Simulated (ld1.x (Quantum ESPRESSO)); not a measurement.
**Pseudopotential generation for Sb: PAW, PBEsol**

Aim: build the potential from the settings below, then test how well it stands in for the atom: other configurations, scattering, ghost states and the plane-wave cutoff that it needs.

Program: ld1.x (Quantum ESPRESSO) 7.5. Reference atom: PBEsol, scalar-relativistic, spherical and spin-unpolarised. All values are calculated.

## 1. The atom and the settings

The settings as typed:

| Quantity | Value |
| --- | --- |
| element | antimony (Sb, Z = 51) |
| type | PAW |
| frozen core | [Ar] 3d10 |
| valence charge | 23 |
| reference configuration | 4s2 4p6 4d10 5s2 5p3 |
| partial waves | 4s (bound): rcut 1.05, rcutus 1.40 bohr; 5s (bound): rcut 1.05, rcutus 1.40 bohr; 4p (bound): rcut 1.10, rcutus 1.30 bohr; 5p (bound): rcut 1.10, rcutus 1.30 bohr; 4d (bound): rcut 1.20, rcutus 1.65 bohr; 4d channel at -0.85 Ry: rcut 1.20, rcutus 1.65 bohr |
| local potential | all-electron potential smoothed inside 1.15 bohr (lloc = -1) |
| core correction | Bessel-smoothed model core, default radius (core density twice the valence density) |
| augmentation charge | BESSEL, radius 0.75 bohr |

The outer shells as boxes (Hund's rule for the drawing; the calculation is spin-unpolarised):

```
[Ar] core
3d [↑↓][↑↓][↑↓][↑↓][↑↓]
4s [↑↓]
4p [↑↓][↑↓][↑↓]
4d [↑↓][↑↓][↑↓][↑↓][↑↓]
5s [↑↓]
5p [↑ ][↑ ][↑ ]
```

The nodes and maxima of the atom's own shells, from an earlier all-electron run, set the scale for the radii.

All-electron outer shells of the reference configuration (PBEsol, scalar-relativistic, ld1.x):

```
shell  level (eV)  outermost node (bohr)  outermost maximum (bohr)
   3p     -750.06                   0.13                      0.29
   3d     -515.82                      –                      0.24
   4s     -148.62                   0.39                      0.73
   4p     -101.63                   0.39                      0.76
   4d      -33.45                   0.38                      0.84
   5s      -12.88                   0.95                      1.90
   5p       -4.84                   1.04                      2.35
```

## 2. The generation run

The input, Sb.in:

```
 &input
   title='Sb', zed=51., rel=1, dft='PBESOL', iswitch=3,
   config='[Kr] 4d10 5s2 5p3',
   nld=3, rlderiv=1.80, eminld=-13.0, emaxld=5.0, deld=0.04
 /
 &inputp
   pseudotype=3, lpaw=.true., tm=.true., lloc=-1, rcloc=1.15,
   nlcc=.true., new_core_ps=.true.,
   which_augfun='BESSEL', rmatch_augfun=0.75,
   file_pseudopw='Sb.UPF', file_wfcaegen='ae.wfc', file_wfcncgen='nc.wfc', file_beta='beta', file_chi='chi', file_wfcusgen='us.wfc'
 /
6
4S  1  0   2.00   0.00  1.05  1.40  0.0
5S  2  0   2.00   0.00  1.05  1.40  0.0
4P  2  1   6.00   0.00  1.10  1.30  0.0
5P  3  1   3.00   0.00  1.10  1.30  0.0
4D  3  2  10.00   0.00  1.20  1.65  0.0
4D  3  2   0.00  -0.85  1.20  1.65  0.0
 &test
   configts(1)='4s2 4p6 4d10 5s2 5p3'
 /
```

Launch:

```bash
$ ld1.x < Sb.in > Sb.out
```

The output, Sb.out (without the banner and most projector matrices):

```text
     Program LD1 v.7.5
     --------------------------- All-electron run ----------------------------

     Sb
     scalar relativistic calculation

     atomic number is 51.00
     dft =PBESOL   lsd =0 sic =0 latt =0  beta=0.20 tr2=1.0E-14
     Exchange-correlation= PBESOL
                           (   1   4  10   8   0   0   0)
     mesh =1243 r(mesh) =  98.80758 a.u. xmin = -7.00 dx = 0.01250
     1 Ry =  13.60569312 eV, c = 137.03599908

     n l     nl                  e(Ry)          e(Ha)          e(eV)
     1 0     1S 1( 2.00)     -2226.2852     -1113.1426    -30290.1528
     2 0     2S 1( 2.00)      -338.7937      -169.3969     -4609.5235
     2 1     2P 1( 6.00)      -304.2004      -152.1002     -4138.8569
     3 0     3S 1( 2.00)       -66.4028       -33.2014      -903.4562
     3 1     3P 1( 6.00)       -55.1282       -27.5641      -750.0568
     4 0     4S 1( 2.00)       -10.9233        -5.4616      -148.6187
     4 1     4P 1( 6.00)        -7.4696        -3.7348      -101.6291
     3 2     3D 1(10.00)       -37.9122       -18.9561      -515.8217
     4 2     4D 1(10.00)        -2.4585        -1.2293       -33.4500
     5 0     5S 1( 2.00)        -0.9464        -0.4732       -12.8759
     5 1     5P 1( 3.00)        -0.3560        -0.1780        -4.8441

     final scf error:  4.5E-16 reached in  26 iterations

     Etot =  -12957.259597 Ry,   -6478.629799 Ha, -176292.497798 eV

     Ekin =   13551.099363 Ry,    6775.549682 Ha,  184372.099418 eV
     Encl =  -31344.154920 Ry,  -15672.077460 Ha, -426458.953045 eV
     Eh   =    5170.305457 Ry,    2585.152728 Ha,   70345.589396 eV
     Exc  =    -334.509497 Ry,    -167.254749 Ha,   -4551.233567 eV

     normalization and overlap integrals

     s(1S/1S) =  1.000000  <r> =   0.0284  <r2> =    0.0011  r(max) =   0.0184
     s(2S/2S) =  1.000000  <r> =   0.1227  <r2> =    0.0177  r(max) =   0.1034
     s(2P/2P) =  1.000000  <r> =   0.1071  <r2> =    0.0140  r(max) =   0.0826
     s(3S/3S) =  1.000000  <r> =   0.3308  <r2> =    0.1251  r(max) =   0.2991
     s(3P/3P) =  1.000000  <r> =   0.3289  <r2> =    0.1255  r(max) =   0.2918
     s(4S/4S) =  1.000000  <r> =   0.7908  <r2> =    0.7074  r(max) =   0.7266
     s(4P/4P) =  1.000000  <r> =   0.8525  <r2> =    0.8298  r(max) =   0.7639
     s(3D/3D) =  1.000000  <r> =   0.3055  <r2> =    0.1107  r(max) =   0.2449
     s(4D/4D) =  1.000000  <r> =   1.0310  <r2> =    1.2571  r(max) =   0.8442
     s(5S/5S) =  1.000000  <r> =   2.2237  <r2> =    5.6328  r(max) =   1.9025
     s(5P/5P) =  1.000000  <r> =   2.9067  <r2> =    9.8387  r(max) =   2.3530

     ------------------------ End of All-electron run ------------------------

     --------------------- Generating PAW atomic setup --------------------

      Generating local potential from pseudized AE potential:
      Matching radius rcloc =   1.1500

      Local pseudo, rcloc= 1.154 Estimated cut-off energy=    18.76 Ry

      Computing core charge for nlcc:

       r > 0.51 : true rho core
      Core charge pseudized with two Bessel functions
      Integrated core pseudo-charge :  18.40
      Wfc-us  4S rcutus= 1.409  Estimated cut-off energy=    28.62 Ry
      Wfc-us  5S rcutus= 1.409  Estimated cut-off energy=    58.39 Ry
      Wfc-us  4P rcutus= 1.308  Estimated cut-off energy=    49.87 Ry
      Wfc-us  5P rcutus= 1.308  Estimated cut-off energy=    91.63 Ry
      Wfc-us  4D rcutus= 1.638  Estimated cut-off energy=    44.86 Ry
      Wfc-us  4D rcutus= 1.638  Estimated cut-off energy=    71.81 Ry

     Required augmentation: BESSEL   radius:    0.750000
     Suggested rho cutoff for augmentation: 174.45 Ry

     Estimated PAW energy = -767.372446 Ryd

     The PAW screened D coefficients
    15.48486    13.04597     0.00000     0.00000     0.00000     0.00000
    13.04597     8.55694     0.00000     0.00000     0.00000     0.00000
     0.00000     0.00000     2.49762     2.57771     0.00000     0.00000
     0.00000     0.00000     2.57771     1.04406     0.00000     0.00000
     0.00000     0.00000     0.00000     0.00000    -1.52150    -0.37164
     0.00000     0.00000     0.00000     0.00000    -0.37164    -0.21285

     The PAW descreened D coefficients (US)
     3.97871    -2.61612     0.00000     0.00000     0.00000     0.00000
    -2.61612    -3.95883     0.00000     0.00000     0.00000     0.00000
     0.00000     0.00000     3.42960    -2.39332     0.00000     0.00000
     0.00000     0.00000    -2.39332    -2.60480     0.00000     0.00000
     0.00000     0.00000     0.00000     0.00000    15.54819     5.85567
     0.00000     0.00000     0.00000     0.00000     5.85567     0.26291

     ------------------- End of pseudopotential generation -------------------

     [... the all-electron block is printed once more ...]


     Computing logarithmic derivative in   1.79848
     Computing logarithmic derivative in   1.79848
     Computing the partial wave expansion
     R is outside the sphere for l=    0 j= 0.00
     R is outside the sphere for l=    0 j= 0.00
     R is outside the sphere for l=    1 j= 0.00
     R is outside the sphere for l=    1 j= 0.00
     R is outside the sphere for l=    2 j= 0.00
     R is outside the sphere for l=    2 j= 0.00

     ---------------------- Testing the pseudopotential ----------------------

     Sb
     scalar relativistic calculation

     atomic number is 51.00   valence charge is 23.00
     dft = SLA  PW   PSX  PSC   lsd =0 sic =0 latt =0  beta=0.20 tr2=1.0E-14
     mesh =1243 r(mesh) =  98.80758 xmin = -7.00 dx = 0.01250

     n l     nl             e AE (Ry)        e PS (Ry)    De AE-PS (Ry)
     1 0     4S   1( 2.00)      -10.92327      -10.92299       -0.00028
     2 1     4P   1( 6.00)       -7.46960       -7.46933       -0.00027
     3 2     4D   1(10.00)       -2.45853       -2.45835       -0.00018
     2 0     5S   1( 2.00)       -0.94636       -0.94634       -0.00002
     3 1     5P   1( 3.00)       -0.35604       -0.35601       -0.00003

     eps = 6.8E-15  iter = 11

     Etot =  -12957.259597 Ry,   -6478.629799 Ha, -176292.497798 eV
     Etotps =  -767.372298 Ry,    -383.686149 Ha,  -10440.632000 eV

     Ekin =     624.101478 Ry,     312.050739 Ha,    8491.333182 eV
     Encl =   -1456.082541 Ry,    -728.041271 Ha,  -19811.012218 eV
     Ehrt =     399.119482 Ry,     199.559741 Ha,    5430.297194 eV
     Ecxc =    -334.510717 Ry,    -167.255358 Ha,   -4551.250158 eV
     (Ecc =    -101.469018 Ry,     -50.734509 Ha,   -1380.556320 eV)

     ---------------------- End of pseudopotential test ----------------------
```

Wall time 1.9 s (1 thread of Neoverse-V2, shared host). (Generation and the later configuration tests together.)

Partial waves on a coarse radial grid (AE all-electron, PS pseudo):

```
r (bohr)    5p AE    5p PS
   0.082  -0.1045  -0.0302
   0.165   0.1020  -0.1152
   0.248   0.1805  -0.2357
   0.330   0.0934  -0.3628
   0.413  -0.0544  -0.4721
   0.495  -0.1827  -0.5390
   0.578  -0.2623  -0.5530
   0.660  -0.2869  -0.5135
   0.742  -0.2665  -0.4309
   0.825  -0.2131  -0.3195
   0.908  -0.1388  -0.1977
   0.990  -0.0549  -0.0810
   1.072   0.0325   0.0245
   1.155   0.1195   0.1185
   1.238   0.2018   0.2018
   1.320   0.2766   0.2766
   1.402   0.3439   0.3439
   1.485   0.4042   0.4042
   1.568   0.4564   0.4564
   1.650   0.5006   0.5006
   1.733   0.5381   0.5381
   1.815   0.5688   0.5688
   1.898   0.5937   0.5937
   1.980   0.6129   0.6129
   2.062   0.6272   0.6272
   2.145   0.6373   0.6373
```

## 3. Configuration tests

The input, Sb.test.in:

```
 &input
   title='Sb', zed=51., rel=1, dft='PBESOL', iswitch=2,
   config='[Kr] 4d10 5s2 5p3'
 /
 &test
   file_pseudo='Sb.UPF', nconf=8,
   configts(1)='4s2 4p6 4d10 5s2 5p3',
   configts(2)='4s2 4p6 4d10 5s2 5p2',
   configts(3)='4s2 4p6 4d10 5s2 5p1',
   configts(4)='4s2 4p6 4d10 5s2 5p0',
   configts(5)='4s2 4p6 4d10 5s1 5p0',
   configts(6)='4s2 4p6 4d10 5s1 5p4',
   configts(7)='4s2 4p6 4d10 5s1 5p3',
   configts(8)='4s2 4p6 4d10 5s2 5p2.5'
 /
```

Launch:

```bash
$ ld1.x < Sb.test.in > Sb.test.out
```

Sb.test.out, the pseudopotential blocks:

```text
     ---------------------- Testing the pseudopotential ----------------------

     Sb
     scalar relativistic calculation

     atomic number is 51.00   valence charge is 23.00
     dft =SLA  PW   PSX  PSC   lsd =0 sic =0 latt =0  beta=0.20 tr2=1.0E-14
     mesh =1243 r(mesh) =  98.80758 xmin = -7.00 dx = 0.01250

     n l     nl             e AE (Ry)        e PS (Ry)    De AE-PS (Ry)
     1 0     4S   1( 2.00)      -10.92327      -10.92299       -0.00028
     2 1     4P   1( 6.00)       -7.46960       -7.46933       -0.00027
     3 2     4D   1(10.00)       -2.45853       -2.45835       -0.00018
     2 0     5S   1( 2.00)       -0.94636       -0.94634       -0.00002
     3 1     5P   1( 3.00)       -0.35604       -0.35601       -0.00003

     eps = 6.6E-15  iter = 11

     Etot =  -12957.259598 Ry,   -6478.629799 Ha, -176292.497799 eV
     Etotps =  -767.372298 Ry,    -383.686149 Ha,  -10440.631999 eV

     Ekin =     624.101478 Ry,     312.050739 Ha,    8491.333194 eV
     Encl =   -1456.082542 Ry,    -728.041271 Ha,  -19811.012229 eV
     Ehrt =     399.119482 Ry,     199.559741 Ha,    5430.297195 eV
     Ecxc =    -334.510717 Ry,    -167.255358 Ha,   -4551.250159 eV
     (Ecc =    -101.469018 Ry,     -50.734509 Ha,   -1380.556320 eV)

     ---------------------- End of pseudopotential test ----------------------

     ---------------------- Testing the pseudopotential ----------------------

     Sb
     [...]
     n l     nl             e AE (Ry)        e PS (Ry)    De AE-PS (Ry)
     1 0     4S   1( 2.00)      -11.55149      -11.55127       -0.00022
     2 1     4P   1( 6.00)       -8.09763       -8.09739       -0.00023
     3 2     4D   1(10.00)       -3.08460       -3.08298       -0.00162
     2 0     5S   1( 2.00)       -1.52208       -1.52214        0.00006
     3 1     5P   1( 2.00)       -0.88420       -0.88424        0.00004

     eps = 9.4E-15  iter = 24

     Etot =  -12956.646314 Ry,   -6478.323157 Ha, -176284.153656 eV
     Etotps =  -766.758874 Ry,    -383.379437 Ha,  -10432.285936 eV
     dEtot_ae =       0.613283 Ry
     dEtot_ps =       0.613424 Ry,   Delta E=      -0.000141 Ry

     [...]
     ---------------------- End of pseudopotential test ----------------------

     ---------------------- Testing the pseudopotential ----------------------

     Sb
     [...]
     n l     nl             e AE (Ry)        e PS (Ry)    De AE-PS (Ry)
     1 0     4S   1( 2.00)      -12.28154      -12.28147       -0.00007
     2 1     4P   1( 6.00)       -8.82709       -8.82697       -0.00012
     3 2     4D   1(10.00)       -3.80979       -3.80552       -0.00427
     2 0     5S   1( 2.00)       -2.16863       -2.16899        0.00036
     3 1     5P   1( 1.00)       -1.47929       -1.47962        0.00033

     eps = 6.3E-15  iter = 19

     Etot =  -12955.469481 Ry,   -6477.734741 Ha, -176268.142026 eV
     Etotps =  -765.581581 Ry,    -382.790791 Ha,  -10416.268058 eV
     dEtot_ae =       1.790116 Ry
     dEtot_ps =       1.790717 Ry,   Delta E=      -0.000600 Ry

     [...]
     ---------------------- End of pseudopotential test ----------------------

     ---------------------- Testing the pseudopotential ----------------------

     Sb
     [...]
     n l     nl             e AE (Ry)        e PS (Ry)    De AE-PS (Ry)
     1 0     4S   1( 2.00)      -13.09297      -13.09304        0.00007
     2 1     4P   1( 6.00)       -9.63743       -9.63740       -0.00003
     3 2     4D   1(10.00)       -4.61309       -4.60482       -0.00826  !
     2 0     5S   1( 2.00)       -2.86490       -2.86592        0.00103
     3 1     5P   1( 0.00)       -2.12153       -2.12255        0.00102

     eps = 8.6E-15  iter = 17

     Etot =  -12953.672829 Ry,   -6476.836415 Ha, -176243.697332 eV
     Etotps =  -763.783827 Ry,    -381.891914 Ha,  -10391.808364 eV
     dEtot_ae =       3.586768 Ry
     dEtot_ps =       3.588471 Ry,   Delta E=      -0.001703 Ry

     [...]
     ---------------------- End of pseudopotential test ----------------------

     ---------------------- Testing the pseudopotential ----------------------

     Sb
     [...]
     n l     nl             e AE (Ry)        e PS (Ry)    De AE-PS (Ry)
     1 0     4S   1( 2.00)      -14.07414      -14.07285       -0.00129
     2 1     4P   1( 6.00)      -10.61586      -10.61459       -0.00127
     3 2     4D   1(10.00)       -5.57617       -5.56303       -0.01314  !
     2 0     5S   1( 1.00)       -3.65792       -3.65969        0.00177
     3 1     5P   1( 0.00)       -2.85384       -2.85591        0.00208

     eps = 4.2E-15  iter = 23

     Etot =  -12950.414452 Ry,   -6475.207226 Ha, -176199.364848 eV
     Etotps =  -760.523422 Ry,    -380.261711 Ha,  -10347.448297 eV
     dEtot_ae =       6.845146 Ry
     dEtot_ps =       6.848876 Ry,   Delta E=      -0.003730 Ry

     [...]
     ---------------------- End of pseudopotential test ----------------------

     ---------------------- Testing the pseudopotential ----------------------

     Sb
     [...]
     n l     nl             e AE (Ry)        e PS (Ry)    De AE-PS (Ry)
     1 0     4S   1( 2.00)      -11.03113      -11.03045       -0.00068
     2 1     4P   1( 6.00)       -7.57681       -7.57620       -0.00061
     3 2     4D   1(10.00)       -2.56129       -2.56114       -0.00015
     2 0     5S   1( 1.00)       -1.00500       -1.00496       -0.00004
     3 1     5P   1( 4.00)       -0.39863       -0.39860       -0.00003

     eps = 6.9E-15  iter = 21

     Etot =  -12956.661195 Ry,   -6478.330597 Ha, -176284.356111 eV
     Etotps =  -766.773851 Ry,    -383.386926 Ha,  -10432.489715 eV
     dEtot_ae =       0.598403 Ry
     dEtot_ps =       0.598447 Ry,   Delta E=      -0.000044 Ry

     [...]
     ---------------------- End of pseudopotential test ----------------------

     ---------------------- Testing the pseudopotential ----------------------

     Sb
     [...]
     n l     nl             e AE (Ry)        e PS (Ry)    De AE-PS (Ry)
     1 0     4S   1( 2.00)      -11.66049      -11.65977       -0.00072
     2 1     4P   1( 6.00)       -8.20591       -8.20525       -0.00066
     3 2     4D   1(10.00)       -3.18822       -3.18671       -0.00151
     2 0     5S   1( 1.00)       -1.58275       -1.58276        0.00001
     3 1     5P   1( 3.00)       -0.93236       -0.93240        0.00004

     eps = 7.9E-16  iter = 21

     Etot =  -12956.002182 Ry,   -6478.001091 Ha, -176275.389786 eV
     Etotps =  -766.114700 Ry,    -383.057350 Ha,  -10423.521509 eV
     dEtot_ae =       1.257416 Ry
     dEtot_ps =       1.257598 Ry,   Delta E=      -0.000182 Ry

     [...]
     ---------------------- End of pseudopotential test ----------------------

     ---------------------- Testing the pseudopotential ----------------------

     Sb
     [...]
     n l     nl             e AE (Ry)        e PS (Ry)    De AE-PS (Ry)
     1 0     4S   1( 2.00)      -11.22277      -11.22251       -0.00026
     2 1     4P   1( 6.00)       -7.76905       -7.76878       -0.00026
     3 2     4D   1(10.00)       -2.75725       -2.75650       -0.00075
     2 0     5S   1( 2.00)       -1.22354       -1.22354       -0.00000
     3 1     5P   1( 2.50)       -0.61010       -0.61008       -0.00001

     eps = 9.2E-15  iter = 19

     Etot =  -12957.019049 Ry,   -6478.509524 Ha, -176289.224965 eV
     Etotps =  -767.131700 Ry,    -383.565850 Ha,  -10437.358492 eV
     dEtot_ae =       0.240549 Ry
     dEtot_ps =       0.240598 Ry,   Delta E=      -0.000049 Ry

     [...]
     ---------------------- End of pseudopotential test ----------------------
```

Excitation and ionisation energies from 4s2 4p6 4d10 5s2 5p3, with the error of the potential.

| valence configuration | charge | ΔE all-electron (eV) | error AE − PS (meV) |
| --- | --- | --- | --- |
| 4s2 4p6 4d10 5s2 5p2 | +1 | 8.344 | -1.9 |
| 4s2 4p6 4d10 5s2 5p1 | +2 | 24.356 | -8.2 |
| 4s2 4p6 4d10 5s2 5p0 | +3 | 48.800 | -23 |
| 4s2 4p6 4d10 5s1 5p0 | +4 | 93.133 | -51 |
| 4s2 4p6 4d10 5s1 5p4 | 0 | 8.142 | -0.6 |
| 4s2 4p6 4d10 5s1 5p3 | +1 | 17.108 | -2.5 |
| 4s2 4p6 4d10 5s2 5p2.5 | +0.5 | 3.273 | -0.7 |

## 4. Scattering by logarithmic derivatives

Taken from the files of the generation run. The phase is arctan(r·u′/u) with u = r·R, unwrapped, with energies in Ry. A pole is an energy at which the radial function vanishes at the test radius. The pseudo phase is shifted by a multiple of π to meet the all-electron one at the reference energy. Levels narrower than the energy grid can be missing from the poles. Left out: p, d, where the overlap operator is not positive , so their phases aren't trusted. The last column is the largest difference on the grid between −1 and +1 Ry.

| channel | radius (bohr) | reference (Ry) | poles AE | poles PS | window around the reference with phases within 0.05 rad (Ry) | largest difference near zero (rad) |
| --- | --- | --- | --- | --- | --- | --- |
| s | 1.80 | -0.95 | -10.83 | -10.83 | the whole range | 0.000 |

Phases (rad) along the scan:

```
E (Ry)    s AE    s PS
-13.00   1.385   1.385
-12.04   1.361   1.361
-11.08   0.930   0.932
-10.12  -1.730  -1.730
 -9.16  -1.763  -1.763
 -8.20  -1.786  -1.786
 -7.24  -1.809  -1.809
 -6.28  -1.837  -1.837
 -5.32  -1.874  -1.874
 -4.36  -1.926  -1.926
 -3.40  -2.009  -2.009
 -2.44  -2.159  -2.159
 -1.48  -2.491  -2.491
 -0.52  -3.277  -3.277
  0.44  -4.048  -4.048
  1.40  -4.373  -4.372
  2.36  -4.521  -4.521
  3.32  -4.606  -4.605
  4.28  -4.662  -4.661
```

## 5. Cutoff and ghost test in a Bessel basis

This step uses the generator's waves and projectors in a separate script. Basis: spherical Bessel functions vanishing at 20 bohr, q² up to the cutoff; potential fixed at the reference.

No cutoffs are read. The overlap operator is not positive in p, d (lowest eigenvalue -0.667), so the test is not defined there. The ghost test is not conclusive.

## 6. Results

| quantity | value |
| --- | --- |
| cutoffs | not determined |
| bound ghosts | not determined |
| largest test error (AE − PS) | -51 meV, for 4s2 4p6 4d10 5s1 5p0 |
| largest phase difference near zero energy, channels read | 0.000 rad |
| lowest eigenvalue of the overlap (Bessel basis) | -0.667 (d) |

What this shows: The overlap operator is not positive definite in p, d, so a plane-wave run would break down once the basis is large enough. By total energies transferability is fair: the largest error is 51 meV on 93.1 eV, for 4s2 4p6 4d10 5s1 5p0. That test lies far up in energy; among those under 40 eV, nearer to bonding, the largest error is 8.2 meV. No cutoffs are read. Ghosts could not be judged. Near zero energy the phases of the channels with partial waves that could be evaluated agree within 0.001 rad.
